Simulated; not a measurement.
# W: the order of phases at one pressure

Which of fcc, bcc, hcp, diamond, omega, beta tin has the lowest enthalpy for W at one common pressure? The runs shown use LAPW. Companion runs by PAW are cited.

Computed with an electronic-structure code (DFT, PBE, all-electron LAPW, scalar-relativistic, unless a step's input says otherwise).

1 further run of the same task is left out (it didn't finish).

## Step 1: The starting structure

It takes space group Fm-3m (No. 225, cubic). Conventional cell: a = 3.221 Å, b = 3.221 Å, c = 3.221 Å, α = 90.00°, β = 90.00°, γ = 90.00°. W (site symmetry m-3m) is surrounded by 12 W at 2.28 Å.

As a file:

```cif
data_structure
_symmetry_space_group_name_H-M 'Fm-3m'
_symmetry_Int_Tables_number 225
_cell_length_a 3.2211
_cell_length_b 3.2211
_cell_length_c 3.2211
_cell_angle_alpha 90.000
_cell_angle_beta 90.000
_cell_angle_gamma 90.000
_cell_volume 33.42
loop_
_atom_site_label
_atom_site_type_symbol
_atom_site_symmetry_multiplicity
_atom_site_Wyckoff_symbol
_atom_site_fract_x
_atom_site_fract_y
_atom_site_fract_z
_atom_site_occupancy
W1 W 4 a 0.00000 0.00000 0.00000 1
```

The file gives the conventional cell by its symmetry; the runs use the cell typed in the input.

## Step 2: Fcc relaxed under pressure, LAPW

Input file input.yaml:

```yaml
crystal:
  lattice:
    - [0.0, 1.6105718364, 1.6105718364]
    - [1.6105718364, 0.0, 1.6105718364]
    - [1.6105718364, 1.6105718364, 0.0]
  atoms:
    - { symbol: W, position: [0.0, 0.0, 0.0] }
kpoints:
  mp_grid: { grid: [21, 21, 21] }
scf:
  occupations: { method: fermi_dirac, width: 0.1 }
hamiltonian:
  xc: pbe
  pseudopotentials: { kind: all_electron, lapw: { basis_error: 0.0005 } }
output:
  forces: true
  stress: true
  eigenvalues: true
relax:
  f_tol: 0.005
  max_steps: 12
  cell: { p_target: 700.0, stress_tol: 0.35 }
```

Launch:

```sh
$ dft run input.yaml --threads 1 --pin off --max-ram 3584MiB --backend cpu --events-out ev --progress --plain --runs-dir out
```

Log:

```text
The last accepted step is kept in <dir> (removed where the run ends without a failure and the disk answers)
LAPW: plane waves up to 11.911 Å⁻¹, error target 5.0e-4 eV per atom; small_component_spin mean_spin; W in spheres of 1.105 Å, 46 of its electrons in bands, Dirac shells []
Engine: dft
Pseudopotentials: kind: all_electron
Pseudopotential: W, LAPW, valence charge 46, Koelling and Harmon's equation, gaussian nucleus
Functional definition: PBE
  parameter kappa = 0.804
  parameter beta = 0.06672455060314922
  exchange = pbe_x(kappa = kappa, mu = beta*pi^2/3)
  correlation = pbe_c(beta = beta)
Crystal: 1 atoms, lattice volume = 8.355 Å³
Basis set: ecut = 540.537315996525 eV, 259 PW (Γ), exchange–correlation at level 2
Bands: 28, of which v1, the nominal top of the filled ones, is band 23 counted from 1 (22 counted from 0)
Symmetry: 48 space group operations
Space group: Fm-3m (ITA 225), of the structure as read, at distance tolerance 2.0e-5 Å
k-points: 286 of 9261
Non-local potential: W, projectors of the file, none
Initial density: superposition of atomic densities (chi_scale 0.1, normalization cell)
Initial wavefunctions: plane waves of lowest kinetic energy (no species holds an atomic orbital)
Functional: x = pbe(κ = 0.804, μ = 0.2195149727645171), c = pbe(β = 0.06672455060314922)
iter 1 solved again at ethr=7.36e-5 eV; its pass at ethr=1.00e-1 eV (dr2=3.38e-2 eV) is discarded
SCF iter   1: F=—  HF=-439191.812923 eV  |F-HF|=—  |Δ(HF+E_count)|=         —  Δρ=3.15e-2  dr2=3.40e-2  ethr=7.36e-5  ⟨swp⟩=3.0  Hψ=52199  notcnv=0
preconditioner: auto → none  [metal: Δε(μ)=0.012 eV  Ē_g=37.528 eV  σ=0.100 eV  W_gap=0.03  n_scr=8 (ndim 8)  ℏωp=65.5 eV  f_vac=0.000  D(μ)=0.48/eV (n_scr^D=0)  sad-step TF]
SCF iter   2: F=—  HF=-439191.670453 eV  |F-HF|=—  |Δ(HF+E_count)|=   1.42e-1  Δρ=1.86e-2  dr2=1.53e-2  ethr=7.36e-5  ⟨swp⟩=2.0  Hψ=23859  notcnv=0
SCF iter   3: F=—  HF=-439191.643842 eV  |F-HF|=—  |Δ(HF+E_count)|=   2.66e-2  Δρ=1.03e-2  dr2=4.31e-3  ethr=3.33e-5  ⟨swp⟩=2.0  Hψ=23519  notcnv=0
iter 4 solved again at ethr=1.93e-7 eV; its pass at ethr=9.38e-6 eV (dr2=8.89e-5 eV) is discarded
SCF iter   4: F=—  HF=-439191.641148 eV  |F-HF|=—  |Δ(HF+E_count)|=         —  Δρ=1.56e-3  dr2=8.90e-5  ethr=1.93e-7  ⟨swp⟩=2.0  Hψ=39891  notcnv=0
the basis was enlarged: its passes take 172.2 KiB over the memory plan, 1 of 1 planned eigensolver slots
SCF iter   5: F=—  HF=-439191.641132 eV  |F-HF|=—  |Δ(HF+E_count)|=   1.59e-5  Δρ=1.61e-4  dr2=7.60e-7  ethr=1.93e-7  ⟨swp⟩=2.0  Hψ=23524  notcnv=0
SCF iter   6: F=-439191.641133 eV  HF=-439191.641133 eV  |F-HF|=4.37e-9  |Δ(HF+E_count)|=   5.61e-7  Δρ=4.25e-6  dr2=3.92e-10  ethr=1.65e-9  ⟨swp⟩=2.2  Hψ=23597  notcnv=0
SCF 1 converged in 6 iterations: F = -439191.641133 eV  dr2 = 3.92e-10
relax step   1: F+E_penalty+E_count = -439191.64113262 eV  Δ(F+E_penalty+E_count) = +0.000e0 eV  max|allowed force component| = 0.000e0 eV/Å  Δτ_max = 0.0000 Å  P = +694.978 GPa  Ω = 8.355 Å³  (6 SCF iters, accepted)
Crystal: 1 atoms, lattice volume = 8.312 Å³
Basis set: ecut = 542.3991730378431 eV, 259 PW (Γ), exchange–correlation at level 2
Initial density: handed on by an earlier stage of this run
Initial wavefunctions: those handed on with the density
iter 1 solved again at ethr=7.91e-10 eV; its pass at ethr=1.00e-1 eV (dr2=3.64e-7 eV) is discarded
SCF iter   1: F=—  HF=-439191.453044 eV  |F-HF|=—  |Δ(HF+E_count)|=         —  Δρ=3.28e-4  dr2=3.56e-6  ethr=7.91e-10  ⟨swp⟩=5.6  Hψ=48123  notcnv=0
eigensolver tolerance schedule calibrated: the retry pair's looser diagonalisation under-reported the residual by θ = 0.90 (0.11/decade); ethr = c·dr2/N_el runs at the constant in force after the calibration composes with the one it found (an armed cap, an earlier calibration), c = 8.1e-2
preconditioner: auto → none  [metal: Δε(μ)=0.014 eV  Ē_g=38.429 eV  σ=0.100 eV  W_gap=0.03  n_scr=8 (ndim 8)  ℏωp=65.7 eV  f_vac=0.000  D(μ)=0.48/eV (n_scr^D=0)]
SCF iter   2: F=—  HF=-439191.453040 eV  |F-HF|=—  |Δ(HF+E_count)|=   3.99e-6  Δρ=1.80e-4  dr2=1.09e-6  ethr=7.91e-10  ⟨swp⟩=2.0  Hψ=23523  notcnv=0
SCF iter   3: F=—  HF=-439191.453039 eV  |F-HF|=—  |Δ(HF+E_count)|=   7.11e-7  Δρ=7.37e-5  dr2=1.75e-7  ethr=7.91e-10  ⟨swp⟩=2.0  Hψ=23522  notcnv=0
iter 4 solved again at ethr=1.00e-12 eV; its pass at ethr=3.10e-10 eV (dr2=3.62e-10 eV) is discarded
SCF iter   4: F=-439191.453039 eV  HF=-439191.453039 eV  |F-HF|=7.57e-10  |Δ(HF+E_count)|=   1.60e-7  Δρ=3.44e-6  dr2=3.59e-10  ethr=6.63e-12 (applied; sched 1.00e-12)  ⟨swp⟩=2.0  Hψ=39894  notcnv=0
SCF 2 converged in 4 iterations: F = -439191.453039 eV  dr2 = 3.59e-10
relax step   2: F+E_penalty+E_count = -439191.45303932 eV  Δ(F+E_penalty+E_count) = +1.881e-1 eV  max|allowed force component| = 0.000e0 eV/Å  Δτ_max = 0.0000 Å  P = +707.223 GPa  Ω = 8.312 Å³  (4 SCF iters, rejected (line search))
Crystal: 1 atoms, lattice volume = 8.338 Å³
Basis set: ecut = 541.301262403645 eV, 259 PW (Γ), exchange–correlation at level 2
iter 1 solved again at ethr=1.71e-10 eV; its pass at ethr=1.00e-1 eV (dr2=7.87e-8 eV) is discarded
SCF iter   1: F=—  HF=-439191.564159 eV  |F-HF|=—  |Δ(HF+E_count)|=         —  Δρ=1.91e-4  dr2=1.22e-6  ethr=1.71e-10  ⟨swp⟩=6.0  Hψ=49356  notcnv=0
eigensolver tolerance schedule calibrated: the retry pair's looser diagonalisation under-reported the residual by θ = 0.94 (0.11/decade); ethr = c·dr2/N_el runs at the constant in force after the calibration composes with the one it found (an armed cap, an earlier calibration), c = 8.8e-2
preconditioner: auto → none  [metal: Δε(μ)=0.012 eV  Ē_g=38.391 eV  σ=0.100 eV  W_gap=0.03  n_scr=8 (ndim 8)  ℏωp=65.6 eV  f_vac=0.000  D(μ)=0.48/eV (n_scr^D=0)]
SCF iter   2: F=—  HF=-439191.564157 eV  |F-HF|=—  |Δ(HF+E_count)|=   1.41e-6  Δρ=1.05e-4  dr2=3.71e-7  ethr=1.71e-10  ⟨swp⟩=2.2  Hψ=23599  notcnv=0
SCF iter   3: F=—  HF=-439191.564157 eV  |F-HF|=—  |Δ(HF+E_count)|=   1.97e-7  Δρ=4.42e-5  dr2=6.38e-8  ethr=1.71e-10  ⟨swp⟩=2.0  Hψ=23521  notcnv=0
iter 4 solved again at ethr=1.00e-12 eV; its pass at ethr=1.22e-10 eV (dr2=1.23e-10 eV) is discarded
SCF iter   4: F=-439191.564157 eV  HF=-439191.564157 eV  |F-HF|=6.98e-10  |Δ(HF+E_count)|=   4.74e-8  Δρ=2.01e-6  dr2=1.22e-10  ethr=6.63e-12 (applied; sched 1.00e-12)  ⟨swp⟩=2.0  Hψ=39892  notcnv=0
SCF 3 converged in 4 iterations: F = -439191.564157 eV  dr2 = 1.22e-10
relax step   3: F+E_penalty+E_count = -439191.56415706 eV  Δ(F+E_penalty+E_count) = +7.698e-2 eV  max|allowed force component| = 0.000e0 eV/Å  Δτ_max = 0.0000 Å  P = +699.986 GPa  Ω = 8.338 Å³  (4 SCF iters, accepted)
iter 1 solved again at ethr=1.00e-12 eV; its pass at ethr=1.00e-1 eV (dr2=8.23e-11 eV) is discarded
SCF iter   1: F=—  HF=-439191.564157 eV  |F-HF|=—  |Δ(HF+E_count)|=         —  Δρ=2.01e-6  dr2=1.22e-10  ethr=1.33e-11 (applied; sched 1.00e-12)  ⟨swp⟩=3.8  Hψ=41775  notcnv=0  trunc=19  reapply=17
preconditioner: auto → none  [metal: Δε(μ)=0.012 eV  Ē_g=38.389 eV  σ=0.100 eV  W_gap=0.03  n_scr=8 (ndim 8)  ℏωp=65.6 eV  f_vac=0.000  D(μ)=0.48/eV (n_scr^D=0)]
SCF iter   2: F=-439191.564157 eV  HF=-439191.564157 eV  |F-HF|=1.16e-10  |Δ(HF+E_count)|=  5.24e-10  Δρ=9.89e-7  dr2=2.88e-11  ethr=9.44e-12 (applied; sched 1.00e-12)  ⟨swp⟩=2.0  Hψ=23521  notcnv=0
SCF 4 converged in 2 iterations: F = -439191.564157 eV  dr2 = 2.88e-11
relax step   4: F+E_penalty+E_count = -439191.56415706 eV  Δ(F+E_penalty+E_count) = +2.910e-9 eV  max|allowed force component| = 0.000e0 eV/Å  Δτ_max = 0.0000 Å  P = +699.986 GPa  Ω = 8.338 Å³  stress off target by 1.42e-2 GPa  SCF on the basis re-selected at this cell (its energy is not comparable with the rows above)  (2 SCF iters)
basis re-selected at this cell: Δ(F+E_penalty+E_count) = +2.910e-9 eV, ΔP = +0.000 GPa vs the last step (what re-selecting the basis moved, after the strain that the cell walked since its last selection, with what the two solves' SCF thresholds leave and, on support functions, any second-order correction that the steps lacked; it is no measure of the basis error at this ecutwfc). This SCF's stress stands 1.42e-2 GPa from its target on what of the cell is left free (relax.cell.stress_tol is 3.50e-1 GPa) and its largest allowed force component is 0.00e0 eV/Å (relax.f_tol is 5.00e-3 eV/Å): within both
SCF converged after 2 iterations
Free energy (F): -439191.564157 eV
Harris-Foulkes:  -439191.564157 eV  (|F-HF|=1.16e-10)
Internal energy: -439191.548100 eV  (E = F + TS)
E sigma→0 (E₀):  -439191.556128 eV
Entropy (-TS):   -0.016057 eV (-16.057 meV/atom)
Fermi energy:    56.709651 eV
--- Per-component energies (eV) ---
  E_band       = -4136.218700
  E_kinetic    = 491982.884694
  E_xc         = -8851.644487
  E_electrostatic = -922322.788307  (all electrons and nuclei)
  E_smearing   = -0.016057  (= −TS)
  E_closure    = 0.000000  (closes the sum)
  E_atoms      = -439190.788623  (free atoms, spherical and without spin; not in F)
  Σ components = -439191.564157   (vs F -439191.564157, Δ=0.00e0)
  Basis errors (estimates in eV, not in F): energy 1.2e-4 per atom: plane waves 9.8e-5 (5.2e-5 summed), levels above the bands 1.5e-96, relativity 2.4e-8, radial functions 1.8e-5, core shells 1.1e-11; eigenvalues (radial functions only) 2.7e-6; not estimated: angular momenta, meshes, grids; target (lapw.basis_error) 5.0e-4; muffin-tin radii W 1.104 Å
--- Forces (eV/Å), atoms counted from 1 ---
  atom   1  W     -0.00000000     0.00000000     0.00000000
  max |Σ_I F_I| component: 3.02e-30 eV/Å
--- Stress (GPa, compression-positive) ---
      699.985775      -0.000000      -0.000000
       -0.000000     699.985775      -0.000000
       -0.000000      -0.000000     699.985775
  P = ⅓ Tr σ = 699.9858 GPa (6999.858 kbar)
--- Band table (eV; the first three rows and the last of 286) ---
  k-point 0: bands = ["-506.2038", "-360.2208", "-360.2208", "-360.2208", "-175.2906", "-175.2906", "-175.2738", "-175.2738", "-175.2738", "-18.6736", "21.2075", "21.2075", "21.2075", "29.0787", "29.2746", "29.2746", "29.2746", "29.6222", "29.6222", "29.6222", "45.5486", "53.5282", "53.5282", "53.5282", "61.1122", "61.1122", "69.1513", "78.4170"]
  k-point 1: bands = ["-506.2038", "-360.2208", "-360.2208", "-360.2208", "-175.2906", "-175.2906", "-175.2738", "-175.2738", "-175.2738", "-18.6420", "20.9763", "21.1834", "21.1834", "29.0848", "29.2722", "29.2786", "29.2786", "29.6135", "29.6135", "29.6225", "45.8128", "53.3705", "53.6438", "53.6438", "60.9476", "60.9476", "69.5917", "77.6015"]
  k-point 2: bands = ["-506.2038", "-360.2208", "-360.2208", "-360.2208", "-175.2906", "-175.2906", "-175.2738", "-175.2738", "-175.2738", "-18.5491", "20.3275", "21.1136", "21.1136", "29.1022", "29.2663", "29.2902", "29.2902", "29.5894", "29.5894", "29.6234", "46.5133", "53.0193", "53.9566", "53.9566", "60.5460", "60.5460", "70.7741", "76.1317"]
  k-point 285: bands = ["-506.2038", "-360.2208", "-360.2208", "-360.2208", "-175.2907", "-175.2904", "-175.2735", "-175.2734", "-175.2728", "-16.5622", "15.5837", "15.9569", "17.9699", "29.2915", "29.3105", "29.3428", "29.4343", "29.4461", "29.4636", "29.5153", "48.1885", "52.3358", "53.5764", "58.2320", "69.3163", "76.9530", "78.0855", "80.0240"]
--- Relaxed structure (3 steps of the walk, 2 accepted, 1 SCFs on fresh bases) ---
  F+E_penalty+E_count = -439191.56415706 eV   max|allowed force component| = 0.000e0 eV/Å   (the final SCF, on the basis selected at the relaxed cell)
  cell:  # Å, volume = 8.3378 Å³
    - [-1.019074406579118e-34, 1.6094349233009702, 1.6094349233009702]
    - [1.6094349233009702, -4.6176809048116287e-35, 1.6094349233009702]
    - [1.6094349233009702, 1.6094349233009702, 5.573063160979552e-35]
  atoms:
    - { symbol: W, position: [0.0, 0.0, 0.0] }
```

Run time: 95 s. Hardware: 1 thread of Intel Xeon Platinum 8488C (Sapphire Rapids), shared host; peak memory 0.76 GiB.

Step by step:

```csv
step,energy from step 1 (eV/cell),largest force component (eV/Å),pressure (GPa),volume (Å³)
1,0.0000,0.0000,694.98,8.36
2x,0.1881,0.0000,707.22,8.31
3,0.0770,0.0000,699.99,8.34
4,0.0770,0.0000,699.99,8.34
```

Step 1 is the start. Step 4 repeats the geometry before on a plane-wave basis chosen anew for that cell, so the energy can jump there without any move; the table keeps such jumps. 1 step was tried and not accepted (marked x).

| input's cell | before | after | change |
| --- | --- | --- | --- |
| a (Å) | 2.278 | 2.276 | -0.1 % |
| b (Å) | 2.278 | 2.276 | -0.1 % |
| c (Å) | 2.278 | 2.276 | -0.1 % |
| volume (Å³/atom) | 8.36 | 8.34 | -0.2 % |

In short: pressure 699.99 GPa; no gap.

[end of part 1 of 4]
